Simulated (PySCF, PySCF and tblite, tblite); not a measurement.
# C₅H₅NOSe: conformers and averaged spectra, part 2 of 2

PySCF and tblite. Atoms count from 0. The steps go on from the part before.

## Step 8: Shieldings, conformer 1: LDA/6-31G*

What the job is given:

```
{"job": {"xc": "LDA", "basis": "6-31G*", "grid": 3, "kind": "nmr", "pop": false}, "charge": 0, "multiplicity": 1}
N     -1.346031    -1.556682     1.989374
C     -1.106140    -1.319070     0.896182
C     -0.759016    -0.962465    -0.451270
C     -0.972340     0.499191    -0.701372
C     -0.072945     1.459861    -0.501422
O      1.201304     1.348257    -0.062384
C      1.608062     0.137872     0.473651
Se     1.187297    -1.403742    -0.702056
H     -1.318384    -1.581132    -1.159248
H     -1.939429     0.776453    -1.090088
H     -0.292642     2.490316    -0.743624
H      2.690107     0.185526     0.602971
H      1.115770    -0.073900     1.431561
```

Log:

```text
coarse grid: 55896 points
cycle   1  E = -2718.4518991835  dE =  2.824e-01  |g| = 6.702e-01  |ddm| = 4.096e+00
cycle   2  E = -2718.0647369385  dE =  3.872e-01  |g| = 1.480e+00  |ddm| = 2.078e+00
cycle   3  E = -2718.5005965480  dE = -4.359e-01  |g| = 4.307e-01  |ddm| = 1.681e+00
cycle   4  E = -2718.5415970474  dE = -4.100e-02  |g| = 1.464e-01  |ddm| = 4.667e-01
cycle   5  E = -2718.5467071851  dE = -5.110e-03  |g| = 3.332e-02  |ddm| = 1.742e-01
cycle   6  E = -2718.5469569726  dE = -2.498e-04  |g| = 1.615e-02  |ddm| = 5.392e-02
cycle   7  E = -2718.5470112314  dE = -5.426e-05  |g| = 3.411e-03  |ddm| = 1.826e-02
cycle   8  E = -2718.5470141225  dE = -2.891e-06  |g| = 8.753e-04  |ddm| = 4.769e-03
final grid: 168040 points
cycle   9  E = -2718.5469785877  dE =  6.114e-07  |g| = 1.744e-03  |ddm| = 3.335e-03
cycle  10  E = -2718.5469755192  dE =  3.069e-06  |g| = 3.791e-03  |ddm| = 6.400e-03
cycle  11  E = -2718.5469793530  dE = -3.834e-06  |g| = 6.427e-04  |ddm| = 4.371e-03
cycle  12  E = -2718.5469794398  dE = -8.675e-08  |g| = 1.333e-04  |ddm| = 5.784e-04
cycle  13  E = -2718.5469794432  dE = -3.434e-09  |g| = 2.428e-05  |ddm| = 1.205e-04
cycle  14  E = -2718.5469794434  dE = -1.519e-10  |g| = 6.356e-06  |ddm| = 3.099e-05
converged SCF energy = -2718.5469794434

GIAO shielding tensors (ppm)
atom      isotropic    diamagn.    paramagn.     s11        s22        s33       span
  0 N        2.624     346.369    -343.745   -141.027   -107.429    256.328    397.355
  1 C       84.330     258.341    -174.011    -23.018    -12.770    288.776    311.794
  2 C      167.144     252.170     -85.026    157.374    161.891    182.167     24.794
  3 C       98.637     256.582    -157.945     26.579     99.432    169.899    143.320
  4 C       52.982     251.500    -198.518    -36.947     68.947    126.946    163.893
  5 O      188.706     392.162    -203.457     55.028    158.386    352.703    297.676
  6 C      119.377     250.324    -130.947     83.278    116.795    158.057     74.779
  7 Se    1544.288    2997.238   -1452.951    805.744   1607.107   2220.013   1414.269
  8 H       28.121      26.743       1.378     23.757     25.284     35.321     11.564
  9 H       26.832      28.663      -1.831     23.555     26.528     30.412      6.856
 10 H       25.191      27.912      -2.721     21.491     26.500     27.582      6.091
 11 H       25.821      28.855      -3.034     20.409     25.776     31.278     10.869
 12 H       25.592      31.760      -6.167     19.644     25.666     31.467     11.824
```

Run time: 26 s. Hardware: 1 thread of Arm Neoverse V1, shared host; peak memory 0.61 GiB.

This run: HOMO -5.66 eV, LUMO -1.97 eV; dipole 2.92 D.

## Step 9: Single-point energy, conformer 1: revPBE/pcseg-1

Changed since step 8:

```diff
@@ -1,2 +1,2 @@
-{"job": {"xc": "LDA", "basis": "6-31G*", "grid": 3, "kind": "nmr", "pop": false}, "charge": 0, "multiplicity": 1}
+{"job": {"xc": "revPBE", "basis": "pcseg-1", "kind": "sp"}, "charge": 0, "multiplicity": 1}
 N     -1.346031    -1.556682     1.989374
```

Log:

```text
coarse grid: 55896 points
cycle   1  E = -2724.3187718063  dE =  2.129e-01  |g| = 5.749e-01  |ddm| = 4.165e+00
cycle   2  E = -2723.9761781692  dE =  3.426e-01  |g| = 1.365e+00  |ddm| = 1.934e+00
cycle   3  E = -2724.3652801556  dE = -3.891e-01  |g| = 3.306e-01  |ddm| = 1.498e+00
cycle   4  E = -2724.3892540874  dE = -2.397e-02  |g| = 1.129e-01  |ddm| = 3.628e-01
cycle   5  E = -2724.3922671977  dE = -3.013e-03  |g| = 2.733e-02  |ddm| = 1.394e-01
cycle   6  E = -2724.3924339171  dE = -1.667e-04  |g| = 1.238e-02  |ddm| = 4.217e-02
cycle   7  E = -2724.3924673545  dE = -3.344e-05  |g| = 4.610e-03  |ddm| = 1.528e-02
cycle   8  E = -2724.3924716985  dE = -4.344e-06  |g| = 1.739e-03  |ddm| = 5.780e-03
final grid: 118176 points
cycle   9  E = -2724.3924455680  dE =  4.254e-06  |g| = 4.594e-03  |ddm| = 6.390e-03
cycle  10  E = -2724.3924107868  dE =  3.478e-05  |g| = 1.296e-02  |ddm| = 1.708e-02
cycle  11  E = -2724.3924504086  dE = -3.962e-05  |g| = 8.582e-04  |ddm| = 1.269e-02
cycle  12  E = -2724.3924505774  dE = -1.687e-07  |g| = 2.276e-04  |ddm| = 8.930e-04
cycle  13  E = -2724.3924505893  dE = -1.188e-08  |g| = 4.038e-05  |ddm| = 2.317e-04
cycle  14  E = -2724.3924505897  dE = -4.093e-10  |g| = 1.244e-05  |ddm| = 5.978e-05
converged SCF energy = -2724.3924505897
```

Run time: 22 s. Hardware: 1 thread of Arm Neoverse V1, shared host; peak memory 0.61 GiB.

In short: HOMO -5.71 eV, LUMO -1.89 eV; dipole 2.88 D.

## Step 10: Shieldings, conformer 2: LDA/6-31G*

What the job is given:

```
{"job": {"xc": "LDA", "basis": "6-31G*", "grid": 3, "kind": "nmr", "pop": false}, "charge": 0, "multiplicity": 1}
N      3.054865    -1.642030    -0.823879
C      2.070261    -1.252010    -0.393674
C      0.842126    -0.738458     0.147264
C      0.812731     0.758904     0.095947
C     -0.270427     1.514439    -0.062312
O     -1.560658     1.125247    -0.194892
C     -1.870698    -0.197848     0.069258
Se    -0.707412    -1.480744    -0.907009
H      0.715344    -1.129811     1.166246
H      1.773121     1.249085     0.141727
H     -0.196920     2.590063    -0.137231
H     -1.768225    -0.432241     1.136754
H     -2.898496    -0.364108    -0.255926
```

Log:

```text
coarse grid: 55896 points
cycle   1  E = -2718.4481202081  dE =  2.732e-01  |g| = 6.708e-01  |ddm| = 4.127e+00
cycle   2  E = -2718.0638986152  dE =  3.842e-01  |g| = 1.480e+00  |ddm| = 2.109e+00
cycle   3  E = -2718.4955782402  dE = -4.317e-01  |g| = 4.423e-01  |ddm| = 1.695e+00
cycle   4  E = -2718.5388029854  dE = -4.322e-02  |g| = 1.440e-01  |ddm| = 4.811e-01
cycle   5  E = -2718.5437002798  dE = -4.897e-03  |g| = 3.389e-02  |ddm| = 1.724e-01
cycle   6  E = -2718.5439579361  dE = -2.577e-04  |g| = 1.592e-02  |ddm| = 5.433e-02
cycle   7  E = -2718.5440114319  dE = -5.350e-05  |g| = 3.646e-03  |ddm| = 1.879e-02
cycle   8  E = -2718.5440146594  dE = -3.228e-06  |g| = 9.222e-04  |ddm| = 4.496e-03
final grid: 168040 points
cycle   9  E = -2718.5439848183  dE =  7.566e-07  |g| = 1.859e-03  |ddm| = 3.932e-03
cycle  10  E = -2718.5439808426  dE =  3.976e-06  |g| = 4.097e-03  |ddm| = 7.612e-03
cycle  11  E = -2718.5439857813  dE = -4.939e-06  |g| = 6.236e-04  |ddm| = 5.294e-03
cycle  12  E = -2718.5439858648  dE = -8.347e-08  |g| = 1.023e-04  |ddm| = 6.004e-04
cycle  13  E = -2718.5439858670  dE = -2.246e-09  |g| = 1.965e-05  |ddm| = 1.242e-04
cycle  14  E = -2718.5439858671  dE = -8.686e-11  |g| = 7.949e-06  |ddm| = 2.511e-05
converged SCF energy = -2718.5439858671

GIAO shielding tensors (ppm)
atom      isotropic    diamagn.    paramagn.     s11        s22        s33       span
  0 N        1.142     345.160    -344.018   -146.347   -137.149    286.923    433.270
  1 C       86.766     255.377    -168.611    -20.338    -10.389    291.023    311.362
  2 C      165.408     253.195     -87.786    151.603    162.565    182.057     30.454
  3 C       97.081     255.415    -158.334     28.861     97.510    164.870    136.008
  4 C       54.376     251.715    -197.339    -34.884     72.760    125.251    160.135
  5 O      197.840     391.375    -193.535     73.992    164.573    354.956    280.965
  6 C      118.007     248.169    -130.162     80.877    118.734    154.411     73.535
  7 Se    1568.448    2997.052   -1428.604    841.588   1693.613   2170.142   1328.554
  8 H       27.206      28.595      -1.389     23.161     24.804     33.653     10.493
  9 H       26.876      29.238      -2.362     23.582     27.066     29.979      6.397
 10 H       25.251      27.764      -2.512     21.546     26.499     27.708      6.161
 11 H       26.252      29.652      -3.401     19.056     26.634     33.065     14.009
 12 H       26.062      27.952      -1.890     20.467     26.060     31.660     11.192
```

Wall time 25 s (1 thread of Arm Neoverse V1, shared host); peak memory 0.61 GiB.

In short: HOMO -5.71 eV, LUMO -1.95 eV; dipole 4.49 D.

## Step 11: Single-point energy, conformer 2: revPBE/pcseg-1

Changed since step 10:

```diff
@@ -1,2 +1,2 @@
-{"job": {"xc": "LDA", "basis": "6-31G*", "grid": 3, "kind": "nmr", "pop": false}, "charge": 0, "multiplicity": 1}
+{"job": {"xc": "revPBE", "basis": "pcseg-1", "kind": "sp"}, "charge": 0, "multiplicity": 1}
 N      3.054865    -1.642030    -0.823879
```

Log:

```text
coarse grid: 55896 points
cycle   1  E = -2724.3173275793  dE =  2.036e-01  |g| = 5.734e-01  |ddm| = 4.190e+00
cycle   2  E = -2723.9807563879  dE =  3.366e-01  |g| = 1.358e+00  |ddm| = 1.973e+00
cycle   3  E = -2724.3628489635  dE = -3.821e-01  |g| = 3.371e-01  |ddm| = 1.535e+00
cycle   4  E = -2724.3878418664  dE = -2.499e-02  |g| = 1.103e-01  |ddm| = 3.749e-01
cycle   5  E = -2724.3906994642  dE = -2.858e-03  |g| = 2.750e-02  |ddm| = 1.375e-01
cycle   6  E = -2724.3908710741  dE = -1.716e-04  |g| = 1.205e-02  |ddm| = 4.216e-02
cycle   7  E = -2724.3909033024  dE = -3.223e-05  |g| = 4.467e-03  |ddm| = 1.489e-02
cycle   8  E = -2724.3909072252  dE = -3.923e-06  |g| = 1.757e-03  |ddm| = 5.575e-03
final grid: 118176 points
cycle   9  E = -2724.3908978610  dE =  4.209e-06  |g| = 4.596e-03  |ddm| = 6.173e-03
cycle  10  E = -2724.3908639192  dE =  3.394e-05  |g| = 1.282e-02  |ddm| = 1.698e-02
cycle  11  E = -2724.3909026811  dE = -3.876e-05  |g| = 8.616e-04  |ddm| = 1.268e-02
cycle  12  E = -2724.3909028491  dE = -1.680e-07  |g| = 2.355e-04  |ddm| = 8.973e-04
cycle  13  E = -2724.3909028618  dE = -1.270e-08  |g| = 4.106e-05  |ddm| = 2.428e-04
cycle  14  E = -2724.3909028622  dE = -4.193e-10  |g| = 1.281e-05  |ddm| = 6.016e-05
converged SCF energy = -2724.3909028622
```

Wall time 22 s (1 thread of Arm Neoverse V1, shared host); peak memory 0.61 GiB.

In short: HOMO -5.75 eV, LUMO -1.88 eV; dipole 4.33 D.

## Step 12: Averages: properties at LDA/6-31G*

What the job is given:

```
{"job": {"study": "conf", "smiles": "N#C[C@H]1C=COC[Se]1", "search": {"seed": 9795, "n_embed": 60, "ff_keep": 14, "window": 3.0, "nmax": 10, "temps": [180, 230, 298.15, 330, 400], "t_ref": 298.15, "order": 0.0005}, "level": {"nmr": {"xc": "LDA", "basis": "6-31G*", "grid": 3}, "sp": {"xc": "revPBE", "basis": "pcseg-1"}, "change": "LDA/6-31G*; energies revPBE/pcseg-1; grid level 3", "top": 4}, "kind": "conf"}, "charge": 0, "multiplicity": 1}
N     -1.346031    -1.556682     1.989374
C     -1.106140    -1.319070     0.896182
C     -0.759016    -0.962465    -0.451270
C     -0.972340     0.499191    -0.701372
C     -0.072945     1.459861    -0.501422
O      1.201304     1.348257    -0.062384
C      1.608062     0.137872     0.473651
Se     1.187297    -1.403742    -0.702056
H     -1.318384    -1.581132    -1.159248
H     -1.939429     0.776453    -1.090088
H     -0.292642     2.490316    -0.743624
H      2.690107     0.185526     0.602971
H      1.115770    -0.073900     1.431561
```

Log:

```text
conformer  sym    E(xTB)   E(DFT)   G(298.15 K)  weight  dipole/D
    1     C1      0.000    0.000    0.000   0.9367    2.884
    2     C1      2.007    1.823    1.596   0.0633    4.325

mean shielding (ppm) by class
class atoms           180 K      230 K   298.15 K      330 K      400 K
  0 N  0              2.608      2.582       2.53      2.503      2.444
  1 C  1             84.356     84.399     84.484     84.528     84.626
  2 C  2            167.126    167.094    167.034    167.003    166.933
  3 C  3              98.62     98.592     98.538      98.51     98.447
  4 C  4             52.997     53.022      53.07     53.096     53.152
  5 O  5            188.802    188.966    189.284     189.45    189.816
  6 C  6            119.362    119.337     119.29    119.265     119.21
  7 Se 7           1544.544   1544.978   1545.818   1546.256   1547.225
  8 H  8             28.111     28.094     28.063     28.046     28.009
  9 H  9             26.832     26.833     26.834     26.835     26.837
 10 H  10            25.192     25.193     25.195     25.196     25.199
 11 H  11            25.825     25.833     25.848     25.856     25.873
 12 H  12            25.597     25.606     25.622      25.63     25.649
```

It took 95 s on 1 thread of Arm Neoverse V1, shared host. This counts the runs that the step sums up.

Against the first level, at 298 K (shieldings, ppm; largest changes first):

```csv
atoms,B97-2/pcSseg-1 in tetrahydrofuran,LDA/6-31G*,change
Se7,1433,1546,+113
C1,60.8,84.5,+23.7
C4,33.2,53.1,+19.9
C3,85.0,98.5,+13.6
N0,-10.3,2.5,+12.8
C6,111.7,119.3,+7.6
C2,161.7,167.0,+5.3
O5,191.1,189.3,-1.9
H9,26.36,26.83,+0.48
H8,27.73,28.06,+0.34
```

Weights: from PBE0/def2-SVP in tetrahydrofuran energies 1: 90 %, 2: 10 %; from revPBE/pcseg-1 energies 1: 94 %, 2: 6 % (with a dispersion term where the level has one and the same thermal terms, so they don't follow from the SCF energies alone). Times: 75 s and 95 s.

## Step 13: Results

What follows sums up all 2 parts.

| quantity | value |
| --- | --- |
| conformers | 2; the first in weight is no. 1 (C1), 90 % at 298 K |
| root-mean-square dipole | 3.70 D |
| averaged ¹³C shifts (B97-2/pcSseg-1 in tetrahydrofuran) | 153.8, 126.2, 102.0, 75.3, 25.2 ppm |
| averaged ¹H shifts (B97-2/pcSseg-1 in tetrahydrofuran) | 6.86, 6.07, 6.06, 5.45, 4.08 ppm |

At 298 K conformer 1 holds 90 % of the ensemble (98 % at 180 K, 83 % at 400 K). Among conformers over 5 %, H8 differs by 0.88 ppm, while the average moves by 0.13 ppm from 180 to 400 K. Spin-orbit coupling is left out, which matters at and beside the heavy atoms. Between B97-2/pcSseg-1 in tetrahydrofuran and LDA/6-31G*, Se7 changes most, by 113 ppm of raw shielding; the energies behind both averages, dispersion terms included where typed, rank the same conformer first.
